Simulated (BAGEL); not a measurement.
**GaSiH5O (SMILES [SiH3][O][GaH2]) at B3LYP/6-31G(d) (density fitting with cc-pv5z-jkfit, spherical functions, property bond stretch)**

What is the energy change on altering one bond length of GaSiH5O at B3LYP/6-31G* (density fitting with cc-pv5z-jkfit, spherical functions, property bond stretch)? 

Program for the calculation: BAGEL 1.2.2.

## 1. Starting point

GaSiH5O: 8 atoms, total charge 0, spin state singlet. As SMILES, `[SiH3][O][GaH2]`. The shape comes from GFN2-xTB, which is rough for such elements, and wasn't checked as a minimum. This is one conformer, not always the lowest.

Bond lengths: Si1–O2 1.641 Å, O2–Ga3 1.728 Å, Si1–H4 1.464 Å, Si1–H5 1.465 Å, Si1–H6 1.465 Å, Ga3–H7 1.548 Å, Ga3–H8 1.547 Å. Angles: Si1–O2–Ga3 179.7°, O2–Si1–H4 106.9°, O2–Si1–H5 106.6°, O2–Si1–H6 106.4°, O2–Ga3–H7 117.0°, O2–Ga3–H8 117.2°, H4–Si1–H5 112.0°, H4–Si1–H6 112.1°, H5–Si1–H6 112.3°, H7–Ga3–H8 125.8°.

## 2. The energy at B3LYP/6-31G(d) (density fitting with cc-pv5z-jkfit, spherical functions, property bond stretch)

Input file calc.json:

```json
{ "bagel" : [

{
  "title" : "molecule",
  "basis" : "6-31gs.json",
  "df_basis" : "cc-pv5z-jkfit",
  "angstrom" : true,
  "geometry" : [
    { "atom" : "Si", "xyz" : [   -0.832010,    1.124310,   -0.506030 ] },
    { "atom" : "O", "xyz" : [    0.087620,   -0.117080,    0.047940 ] },
    { "atom" : "Ga", "xyz" : [    1.051840,   -1.423360,    0.638960 ] },
    { "atom" : "H", "xyz" : [   -2.071700,    0.538850,   -1.020740 ] },
    { "atom" : "H", "xyz" : [   -0.056520,    1.782820,   -1.559570 ] },
    { "atom" : "H", "xyz" : [   -1.072240,    2.005450,    0.639700 ] },
    { "atom" : "H", "xyz" : [    2.559840,   -1.145430,    0.847470 ] },
    { "atom" : "H", "xyz" : [    0.333180,   -2.765560,    0.912270 ] }
  ]
},
{ "title" : "ks", "xc_func" : "b3lyp" },
{ "title" : "print", "file" : "orbitals.molden", "orbitals" : true }

]}
```

The basis set 6-31G* is read from a file made from the Basis Set Exchange's data (not shown).

Launch:

```sh
$ BAGEL_NUM_THREADS=1 BAGEL calc.json > calc.out
```

The program printed:

```text
* using 1 threads per process

  ===============================================================
  ===============================================================

  *** Geometry ***

  { "atom" : "Si", "xyz" : [     -1.572271,      2.124638,     -0.956258 ] },
  { "atom" : "O", "xyz" : [      0.165578,     -0.221249,      0.090593 ] },
  { "atom" : "Ga", "xyz" : [      1.987690,     -2.689761,      1.207459 ] },
  { "atom" : "H", "xyz" : [     -3.914946,      1.018279,     -1.928919 ] },
  { "atom" : "H", "xyz" : [     -0.106807,      3.369042,     -2.947160 ] },
  { "atom" : "H", "xyz" : [     -2.026240,      3.789751,      1.208858 ] },
  { "atom" : "H", "xyz" : [      4.837397,     -2.164549,      1.601486 ] },
  { "atom" : "H", "xyz" : [      0.629619,     -5.226151,      1.723940 ] },

  Number of auxiliary basis functions:     1000

  Since a DF basis is specified, we compute 2- and 3-index integrals:
    o Being stored without compression. Storage requirement is 0.044 GB

  Number of basis functions:       74
  Number of electrons      :       58

    * METHOD: MOLECULE                             1.30

  *** Kohn-Sham DFT ***

    * Removing 12407 points whose weight is below 1.00e-10
    * Grid points: 106841

  === Nuclear Repulsion ===
   241.8582313581

       - DIIS with orbital gradients will be used.

  === KS iteration (b3lyp / 6-31gs.json) ===
      0      -2220.63560863          0.11720332           0.57
      1      -1957.10496641          0.20525143           0.52
      2      -2082.18325470          0.11848459           0.53
      3      -2173.91888506          0.17383361           0.53
      4      -2279.05716602          0.11331125           0.53
      5      -2199.74478518          0.17959617           0.53
      6      -2195.67230213          0.19322058           0.53
      7      -2169.98181471          0.27042146           0.53
      8      -2171.67204640          0.15993795           0.53
      9      -2291.45419995          0.04005585           0.53
     10      -2292.22049835          0.02079400           0.56
     11      -2292.32178797          0.00896762           0.51
     12      -2292.37633532          0.00164883           0.50
     13      -2292.37726255          0.00100688           0.50
     14      -2292.37750221          0.00008766           0.54
     15      -2292.37750801          0.00001768           0.50
     16      -2292.37750813          0.00000584           0.50
     17      -2292.37750813          0.00000601           0.52
     18      -2292.37750814          0.00000067           0.52
     19      -2292.37750814          0.00000018           0.52
     20      -2292.37750814          0.00000003           0.50
     21      -2292.37750814          0.00000002           0.50
     22      -2292.37750814          0.00000000           0.50
    * SCF iteration converged.

    * Permanent dipole moment:
           (   -0.056011,     0.074727,    -0.040352) a.u.

    * METHOD: KS                                  12.48

    * METHOD: PRINT                                0.01

  ===============================================================
```

It took 14 s on 1 thread of Intel Xeon Platinum 8488C (Sapphire Rapids), shared host; peak memory 0.46 GiB.

## 3. The distorted shape: the energy at B3LYP/6-31G(d) (density fitting with cc-pv5z-jkfit, spherical functions, property bond stretch)

Input file input.json:

```json
{ "bagel": [

{
  "title": "molecule",
  "basis": "6-31gs.json",
  "df_basis": "cc-pv5z-jkfit",
  "angstrom": true,
  "geometry": [
    { "atom": "Si", "xyz": [      -0.400824,       1.929611,      -0.670012 ] },
    { "atom": "O", "xyz": [       0.518806,       0.688221,      -0.116042 ] },
    { "atom": "Ga", "xyz": [       1.483026,      -0.618059,       0.474978 ] },
    { "atom": "H", "xyz": [      -1.640514,       1.344151,      -1.184722 ] },
    { "atom": "H", "xyz": [       0.374666,       2.588121,      -1.723552 ] },
    { "atom": "H", "xyz": [      -0.641054,       2.810751,       0.475718 ] },
    { "atom": "H", "xyz": [       2.991026,      -0.340129,       0.683488 ] },
    { "atom": "H", "xyz": [       0.333180,      -2.765560,       0.912270 ] }
  ]
},

{ "title": "ks", "xc_func": "b3lyp" },

{ "title": "print", "file": "orbitals.molden", "orbitals": true }

]}
```

The basis set 6-31G* is read from a file made from the Basis Set Exchange's data (not shown).

Launch:

```sh
$ BAGEL_NUM_THREADS=1 BAGEL input.json > input.out
```

The program printed:

```text
* using 1 threads per process

  ===============================================================
  ===============================================================

  *** Geometry ***

  { "atom" : "Si", "xyz" : [     -0.757448,      3.646436,     -1.266139 ] },
  { "atom" : "O", "xyz" : [      0.980401,      1.300549,     -0.219288 ] },
  { "atom" : "Ga", "xyz" : [      2.802513,     -1.167962,      0.897578 ] },
  { "atom" : "H", "xyz" : [     -3.100122,      2.540077,     -2.238800 ] },
  { "atom" : "H", "xyz" : [      0.708016,      4.890840,     -3.257041 ] },
  { "atom" : "H", "xyz" : [     -1.211416,      5.311550,      0.898977 ] },
  { "atom" : "H", "xyz" : [      5.652220,     -0.642751,      1.291605 ] },
  { "atom" : "H", "xyz" : [      0.629619,     -5.226151,      1.723940 ] },

  Number of auxiliary basis functions:     1000

  Since a DF basis is specified, we compute 2- and 3-index integrals:
    o Being stored without compression. Storage requirement is 0.044 GB

  Number of basis functions:       74
  Number of electrons      :       58

    * METHOD: MOLECULE                             1.26

  *** Kohn-Sham DFT ***

    * Removing 11898 points whose weight is below 1.00e-10
    * Grid points: 107350

  === Nuclear Repulsion ===
   237.2143104383

       - DIIS with orbital gradients will be used.

  === KS iteration (b3lyp / 6-31gs.json) ===
      0      -2219.88283530          0.11660895           0.56
      1      -1959.47626872          0.20385915           0.56
      2      -2085.00501245          0.14837777           0.54
      3      -2273.74161960          0.12751360           0.55
      4      -2208.67804742          0.20005975           0.56
      5      -2286.80104561          0.07845117           0.52
      6      -2219.48637710          0.17409780           0.52
      7      -2209.45214127          0.19788873           0.52
      8      -2267.12335638          0.11010817           0.52
      9      -2288.76739411          0.06921466           0.52
     10      -2292.23366617          0.01205969           0.54
     11      -2292.27109881          0.00763747           0.52
     12      -2292.29600306          0.00380174           0.52
     13      -2292.29813337          0.00300018           0.54
     14      -2292.30390990          0.00031477           0.53
     15      -2292.30397836          0.00010595           0.52
     16      -2292.30398370          0.00001579           0.52
     17      -2292.30398380          0.00000418           0.52
     18      -2292.30398381          0.00000252           0.52
     19      -2292.30398382          0.00000168           0.58
     20      -2292.30398382          0.00000039           0.52
     21      -2292.30398382          0.00000012           0.52
     22      -2292.30398382          0.00000004           0.52
     23      -2292.30398382          0.00000001           0.56
    * SCF iteration converged.

    * Permanent dipole moment:
           (   -0.366568,    -0.591685,     0.105802) a.u.

    * METHOD: KS                                  13.24

    * METHOD: PRINT                                0.01

  ===============================================================
```

Run time: 15 s. Hardware: 1 thread of Intel Xeon Platinum 8488C (Sapphire Rapids), shared host; peak memory 0.46 GiB.

## 4. Results

Level: B3LYP/6-31G* (density fitting with cc-pv5z-jkfit, spherical functions, property bond stretch).

```
                                                          quantity           value
                                 run 1, B3LYP/6-31G*: total energy  -2292.37751 Eh
                                run 1, B3LYP/6-31G*: dipole moment          0.26 D
                                  run 1, B3LYP/6-31G*: HOMO energy        -7.55 eV
                                  run 1, B3LYP/6-31G*: LUMO energy        -1.43 eV
                                run 1, B3LYP/6-31G*: HOMO–LUMO gap         6.12 eV
                                     distorted shape: total energy  -2292.30398 Eh
                                    distorted shape: dipole moment          1.79 D
                                      distorted shape: HOMO energy        -6.79 eV
                                      distorted shape: LUMO energy        -2.11 eV
                                    distorted shape: HOMO–LUMO gap         4.68 eV
energy change with the Ga3–H8 bond stretched from 1.547 to 2.475 Å        2.001 eV
```

**Reading.** With the Ga3–H8 bond stretched from 1.547 to 2.475 Å the energy rises by 2.00 eV (193 kJ/mol). The first shape isn't relaxed at this level, so the change isn't measured from a minimum.
